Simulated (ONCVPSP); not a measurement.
# Magnesium: generating and testing an ONCV potential

Aim: build the potential from the settings below, then test how well it stands in for the atom: other configurations, scattering, ghost states and the plane-wave cutoff that it needs.

Method: ONCVPSP 4.0.1.1 (patched build), PBEsol, scalar-relativistic.

### Step 1. The design

The settings as typed:

```
element                 : magnesium (Mg, Z = 12)
type                    : optimised norm-conserving Vanderbilt (ONCV)
frozen core             : [He] 2s2
valence charge          : 8
reference configuration : 2p6 3s2
partial waves           : 3s: rc 2.70 bohr, ncon 4, nbas 8, qcut 2.1 1/bohr, 2 projectors, debl 0.4 Ha; 2p: rc 1.00 bohr, ncon 4, nbas 8, qcut 13.2 1/bohr, 1 projector; d scattering state at 0.07 Ha: rc 2.45 bohr, ncon 4, nbas 7, qcut 4.5 1/bohr, 3 projectors, debl 0.9 Ha
local potential         : polynomial inside 0.75 bohr (lpopt 3, dvloc0 -1 Ha)
core correction         : not asked for
```

The nodes and maxima of the atom's own shells, from an earlier all-electron run, set the scale for the radii.

All-electron outer shells of the reference configuration (PBEsol, scalar-relativistic, ld1.x):

```json
{"shell": "2s", "level (eV)": "-79.59", "outermost node (bohr)": "0.18", "outermost maximum (bohr)": "0.55"}
{"shell": "2p", "level (eV)": "-46.55", "outermost node (bohr)": "–", "outermost maximum (bohr)": "0.48"}
{"shell": "3s", "level (eV)": "-4.68", "outermost node (bohr)": "0.90", "outermost maximum (bohr)": "2.56"}
{"shell": "3p", "level (eV)": "-1.30", "outermost node (bohr)": "0.96", "outermost maximum (bohr)": "3.50"}
```

### Step 2. Generating the potential

Input file Mg.dat:

```
# ATOM AND REFERENCE CONFIGURATION
# atsym  z   nc   nv     iexc    psfile
  Mg 12.00    2    2  -116133      upf
#
#   n    l    f
    1    0    2.00
    2    0    2.00
    2    1    6.00
    3    0    2.00
#
# PSEUDOPOTENTIAL AND OPTIMIZATION
# lmax
    2
#
#   l,   rc,      ep,       ncon, nbas, qcut
    0    2.70    0.00    4    8    2.10
    1    1.00    0.00    4    8   13.20
    2    2.45    0.07    4    7    4.50
#
# LOCAL POTENTIAL
# lloc, lpopt,  rc(5),   dvloc0
    4    3    0.75   -1.00
#
# VANDERBILT-KLEINMAN-BYLANDER PROJECTORs
# l, nproj, debl
    0    2    0.40
    1    1    0.50
    2    3    0.90
#
# MODEL CORE CHARGE
# icmod, fcfact, rcfact
    0    0.00    0.00
#
# LOG DERIVATIVE ANALYSIS
# epsh1, epsh2, depsh
   -3.00    5.00    0.02
#
# OUTPUT GRID
# rlmax, drl
    6.00    0.01
#
# TEST CONFIGURATIONS
# ncnf
    4
# nvcnf
#   n    l    f
    2
    2    1    6.00
    3    0    1.00
#
    2
    2    1    6.00
    3    0    0.00
#
    2
    2    1    6.00
    3    0    1.50
#
    3
    2    1    6.00
    3    0    0.00
    3    1    2.00
#
```

The run is started by

```
$ oncvpsp.x < Mg.dat > Mg.out
```

Output in Mg.out (without the consistency checks and plot data):

```text
ONCVPSP  (Optimized Norm-Conservinng Vanderbilt PSeudopotential)
scalar-relativistic version 4.0.1.1, modified

#   n    l    f        energy (Ha)
    1    0    2.00    -4.6180734E+01
    2    0    2.00    -2.9250022E+00
    2    1    6.00    -1.7107203E+00
    3    0    2.00    -1.7196491E-01

Reference configufation results
  iterations    26
  all-electron total energy (Ha)   -1.99840359D+02

Begin loop to  construct optimized pseudo wave functions
and semi-local pseudopoentials for all angular momenta

   Wellstate for l =  0  n =  4
     eigenvalue =   0.2280
     asymptotic potential =   0.7280
     half-point radius =  7.2905

Calculating optimized projector #   1

 for l=   0

    Fraction of norm inside rc  0.415245
    Optimizing pswf for qcut=   2.10 a_B^-1,  ecut=   2.20 Ha
    Residual kinetic energy error=  2.15D-03 Ha

    Energy error per electron        Cutoff
         Ha          eV             Ha
         0.01000     0.27211        0.74
         0.00100     0.02721        3.09
         0.00010     0.00272       20.22
         0.00001     0.00027       24.61

Calculating optimized projector #   2

 for l=   0

    Fraction of norm inside rc  0.214079
    Optimizing pswf for qcut=   2.10 a_B^-1,  ecut=   2.20 Ha
    Residual kinetic energy error=  3.87D-03 Ha

    Energy error per electron        Cutoff
         Ha          eV             Ha
         0.01000     0.27211        1.52
         0.00100     0.02721        3.02
         0.00010     0.00272       11.07
         0.00001     0.00027       26.24

Calculating optimized projector #   1

 for l=   1

    Fraction of norm inside rc  0.829244
    Optimizing pswf for qcut=  13.20 a_B^-1,  ecut=  87.12 Ha
    Residual kinetic energy error=  1.57D-05 Ha

    Energy error per electron        Cutoff
         Ha          eV             Ha
         0.01000     0.27211       58.11
         0.00100     0.02721       70.16
         0.00010     0.00272       79.52
         0.00001     0.00027      103.13

   Wellstate for l =  2  n =  3
     eigenvalue =   0.0700
     asymptotic potential =   0.5700
     half-point radius = 16.6729

   Wellstate for l =  2  n =  4
     eigenvalue =   0.9700
     asymptotic potential =   1.4700
     half-point radius =  4.8264

   Wellstate for l =  2  n =  5
     eigenvalue =   1.8700
     asymptotic potential =   2.3700
     half-point radius =  4.8127

Calculating optimized projector #   1

 for l=   2

    Fraction of norm inside rc  0.018456
    Optimizing pswf for qcut=   4.51 a_B^-1,  ecut=  10.16 Ha
    Residual kinetic energy error=  1.22D-06 Ha

    Energy error per electron        Cutoff
         Ha          eV             Ha
         0.01000     0.27211        0.62
         0.00100     0.02721        2.10
         0.00010     0.00272        5.22
         0.00001     0.00027        8.09

Calculating optimized projector #   2

 for l=   2

    Fraction of norm inside rc  0.349192
    Optimizing pswf for qcut=   4.51 a_B^-1,  ecut=  10.16 Ha
    Residual kinetic energy error=  3.74D-04 Ha

    Energy error per electron        Cutoff
         Ha          eV             Ha
         0.01000     0.27211        6.19
         0.00100     0.02721        9.05
         0.00010     0.00272       12.39
         0.00001     0.00027       30.32

Calculating optimized projector #   3

 for l=   2

    Fraction of norm inside rc  0.215163
    Optimizing pswf for qcut=   4.51 a_B^-1,  ecut=  10.16 Ha
    Residual kinetic energy error=  2.58D-03 Ha

    Energy error per electron        Cutoff
         Ha          eV             Ha
         0.01000     0.27211        8.43
         0.00100     0.02721       11.16
         0.00010     0.00272       18.21
         0.00001     0.00027       33.96

Construct Vanderbilt / Kleinmman-Bylander projectors

B matrix Hermiticity error, ll=   0
   1   2    7.6165E-06

  Orthonormal projector coefficients  5.1882E+00  1.2160E+00

B matrix Hermiticity error, ll=   2
   1   2    3.9411E-06
   1   3   -6.1551E-06
   2   3    2.5425E-05

  Orthonormal projector coefficients  2.8593E+00 -2.2296E+00 -9.5490E-01

Pseudoatom total energy  -37.406678

Diagnostic tests using Vanderbilt-Kleinman-Bylander pseudopotentials
  1 or more projectors used as specified by nproj input data

   l    rcore       rmatch      e in        delta e   norm test  slope test

   0   2.7154826   2.7979306  -0.1719649   0.0000005   1.0001875   1.0002234
   0   2.7154826   2.7979306   0.2280351   0.0000002   1.0000323   1.0000323

   1   1.0059635   1.0365068  -1.7107203  -0.0000143   0.9999920   1.0000150

   2   2.4529086   2.5273842   0.0700000   0.0000015   1.0000185   1.0000185
   2   2.4529086   2.5273842   0.9700000   0.0000025   1.0000443   1.0000443
   2   2.4529086   2.5273842   1.8700000   0.0000035   1.0000729   1.0000729

 Testing for bound ghosts
   n   l    E NL Schr. Eq   E Basis Diag.   E Cutoff

       0                       -0.179530     35.37  WARNING - GHOST(-)
   1   0       -0.171964       -0.169976     35.37

   2   1       -1.710735       -1.709533    219.89

 Testing for highly-localized positive-energy ghosts
       l    <radius>/rc     E Basis Diag.   E Cutoff

Test configuration 0

   n   l     f        eae           eps        diff
   1   0  2.0000  -46.18073371
   2   0  2.0000   -2.92500224
   2   1  6.0000   -1.71072028   -1.71073458   -1.43D-05
   3   0  2.0000   -0.17196491   -0.17196444    4.68D-07

    Total energies and differences
      AE_ref= -1.99840359D+02  AE_tst= -1.99840359D+02  dif=  0.00D+00
      PS_ref= -3.74066785D+01  PS_tst= -3.74066785D+01  dif= -4.26D-14
      PSP excitation error=  4.26D-14

Test configuration 1

   n   l     f        eae           eps        diff
   1   0  2.0000  -46.51888254
   2   0  2.0000   -3.25805783
   2   1  6.0000   -2.04336711   -2.04125821    2.11D-03
   3   0  1.0000   -0.41564434   -0.41656657   -9.22D-04

    Total energies and differences
      AE_ref= -1.99840359D+02  AE_tst= -1.99549283D+02  dif=  2.91D-01
      PS_ref= -3.74066785D+01  PS_tst= -3.71152559D+01  dif=  2.91D-01
      PSP excitation error= -3.46D-04

Test configuration 2

   n   l     f        eae           eps        diff
   1   0  2.0000  -46.93298535
   2   0  2.0000   -3.66231457
   2   1  6.0000   -2.44663152   -2.44358234    3.05D-03

    Total energies and differences
      AE_ref= -1.99840359D+02  AE_tst= -1.99004798D+02  dif=  8.36D-01
      PS_ref= -3.74066785D+01  PS_tst= -3.65694330D+01  dif=  8.37D-01
      PSP excitation error= -1.68D-03

Test configuration 3

   n   l     f        eae           eps        diff
   1   0  2.0000  -46.33920990
   2   0  2.0000   -3.08150963
   2   1  6.0000   -1.86706563   -1.86555256    1.51D-03
   3   0  1.5000   -0.28971252   -0.28998715   -2.75D-04

    Total energies and differences
      AE_ref= -1.99840359D+02  AE_tst= -1.99725374D+02  dif=  1.15D-01
      PS_ref= -3.74066785D+01  PS_tst= -3.72916331D+01  dif=  1.15D-01
      PSP excitation error= -6.03D-05

Test configuration 4

   n   l     f        eae           eps        diff
   1   0  2.0000  -46.32858002
   2   0  2.0000   -3.07046610
   2   1  6.0000   -1.85498122   -1.85304163    1.94D-03
   3   1  2.0000   -0.09691589   -0.09693947   -2.36D-05

    Total energies and differences
      AE_ref= -1.99840359D+02  AE_tst= -1.99578476D+02  dif=  2.62D-01
      PS_ref= -3.74066785D+01  PS_tst= -3.71419109D+01  dif=  2.65D-01
      PSP excitation error= -2.88D-03
```

Wall time 2.4 s (1 thread of Intel Xeon 6975P-C, shared host).

Partial waves on a coarse radial grid (AE all-electron, PS pseudo):

```csv
r (bohr),2p AE,2p PS,3s AE,3s PS
0.135,0.4534,0.2433,0.0625,0.0243
0.270,0.9241,0.7609,-0.1325,0.0502
0.405,1.1277,1.1535,-0.2323,0.0790
0.540,1.1381,1.2332,-0.2298,0.1117
0.675,1.0484,1.1019,-0.1651,0.1482
0.810,0.9184,0.9283,-0.0709,0.1881
0.945,0.7801,0.7802,0.0325,0.2301
1.080,0.6494,0.6495,0.1335,0.2721
1.215,0.5331,0.5332,0.2262,0.3121
1.350,0.4333,0.4333,0.3078,0.3496
1.485,0.3497,0.3497,0.3777,0.3856
1.620,0.2807,0.2807,0.4360,0.4220
1.755,0.2245,0.2245,0.4837,0.4596
1.890,0.1791,0.1791,0.5220,0.4975
2.025,0.1427,0.1427,0.5515,0.5329
2.160,0.1135,0.1135,0.5729,0.5621
2.295,0.0901,0.0901,0.5872,0.5826
2.430,0.0714,0.0714,0.5950,0.5938
2.565,0.0566,0.0566,0.5973,0.5971
2.700,0.0447,0.0447,0.5948,0.5947
2.835,0.0354,0.0354,0.5881,0.5880
2.970,0.0279,0.0279,0.5781,0.5780
3.105,0.0220,0.0220,0.5651,0.5650
3.240,0.0173,0.0173,0.5499,0.5498
3.375,0.0137,0.0137,0.5327,0.5326
3.510,0.0107,0.0107,0.5142,0.5141
```

### Step 3. Transferability, from the output's test configurations

Excitation and ionisation energies from 2p6 3s2, with the error of the potential.

```csv
valence configuration,charge,ΔE all-electron (eV),error AE − PS (meV)
2p6 3s1,+1,7.921,-9.4
2p6 3s0,+2,22.737,-46
2p6 3s1.5,+0.5,3.129,-1.6
2p6 3s0 3p2,0,7.126,-78
```

### Step 4. Does it scatter like the atom?

Taken from the files of the generation run. The phase is arctan(r·R′/R) of the radial function R, unwrapped, with energies in Ha. A pole is an energy at which the radial function vanishes at the test radius. The pseudo phase is shifted by a multiple of π to meet the all-electron one at the reference energy. Levels narrower than the energy grid can be missing from the poles. The last column is the largest difference on the grid between −0.5 and +0.5 Ha.

| channel | radius (bohr) | reference (Ha) | poles AE | poles PS | window around the reference with phases within 0.05 rad (Ha) | largest difference near zero (rad) |
| --- | --- | --- | --- | --- | --- | --- |
| s | 2.75 | -0.17 | -2.92, 0.56, 3.79 | -0.20, 0.56, 3.81 | -0.2 to 1.6 | 3.141 |
| p | 1.02 | -1.71 | -0.41 | -0.38 | below 2.3 | 0.010 |
| d | 2.48 | 0.07 | 1.49, 4.63 | 1.49, 4.61 | the whole range | 0.000 |

Phases (rad) along the scan:

```csv
E (Ha),s AE,s PS,d AE,d PS
-2.98,1.376,1.382,1.380,1.380
-2.54,-1.780,1.360,1.362,1.362
-2.10,-1.812,1.329,1.339,1.339
-1.66,-1.861,1.280,1.306,1.306
-1.22,-1.952,1.188,1.258,1.258
-0.78,-2.193,0.947,1.176,1.176
-0.34,-3.388,-0.247,1.003,1.003
0.10,-4.458,-4.458,0.451,0.451
0.54,-4.704,-4.704,-0.851,-0.851
0.98,-4.860,-4.858,-1.356,-1.356
1.42,-5.139,-5.127,-1.547,-1.547
1.86,-6.671,-6.571,-1.696,-1.696
2.30,-7.541,-7.521,-1.976,-1.977
2.74,-7.711,-7.702,-3.565,-3.566
3.18,-7.787,-7.782,-4.405,-4.406
3.62,-7.838,-7.834,-4.570,-4.571
4.06,-7.880,-7.880,-4.646,-4.647
4.50,-7.927,-7.935,-4.698,-4.700
4.94,-7.996,-8.037,-4.744,-4.748
```

### Step 5. Plane-wave cutoff and ghosts

From the same output: the cutoffs (Ha) at which the residual kinetic energy of the hardest occupied pseudo-wave falls to 1 and 0.1 mHa per electron are 70 Ha and 80 Ha.

The program's own ghost test: GHOST(-) flagged for s at -4.9 eV; no localised positive-energy state flagged.

Cutoff (Ha) at which the first wave of each channel reaches a given error (Ha per electron):

```csv
error,s,p,d
1.0e-02,0.7,58.1,0.6
3.2e-03,1.9,64.6,1.1
1.0e-03,3.1,70.2,2.1
3.2e-04,11.5,75.0,3.7
1.0e-04,20.2,79.5,5.2
3.2e-05,22.6,83.8,6.7
1.0e-05,24.6,103.1,8.1
```

### Step 6. Results

| quantity | value |
| --- | --- |
| cutoffs for 1 and 0.1 mHa per electron, occupied waves | 70 Ha and 80 Ha |
| bound ghosts | s at -4.89 eV |
| GHOST(+) flags | none at low energy |
| largest test error (AE − PS) | -78 meV, for 2p6 3s0 3p2 |
| largest phase difference near zero energy, channels read | 3.141 rad |

What this shows: A bound ghost (s) makes it unfit for use: electrons can fall into a state that the atom doesn't have. By total energies transferability is fair: the largest error is 78 meV on 7.1 eV, for 2p6 3s0 3p2. The potential is very hard: the looser tolerance needs 70 Ha. At the looser tolerance the 2p wave is the slowest; 3s needs 3 Ha. Of the channels read, s scatters worst near zero energy, by up to 3.14 rad (at the energies tabulated). A step near π is an extra or missing state, not a misfit of shape. The pseudo curves have a pole with no partner nearby in the atom's: s at -0.20 Ha. These are tests on the free atom; a crystal test is still owed.
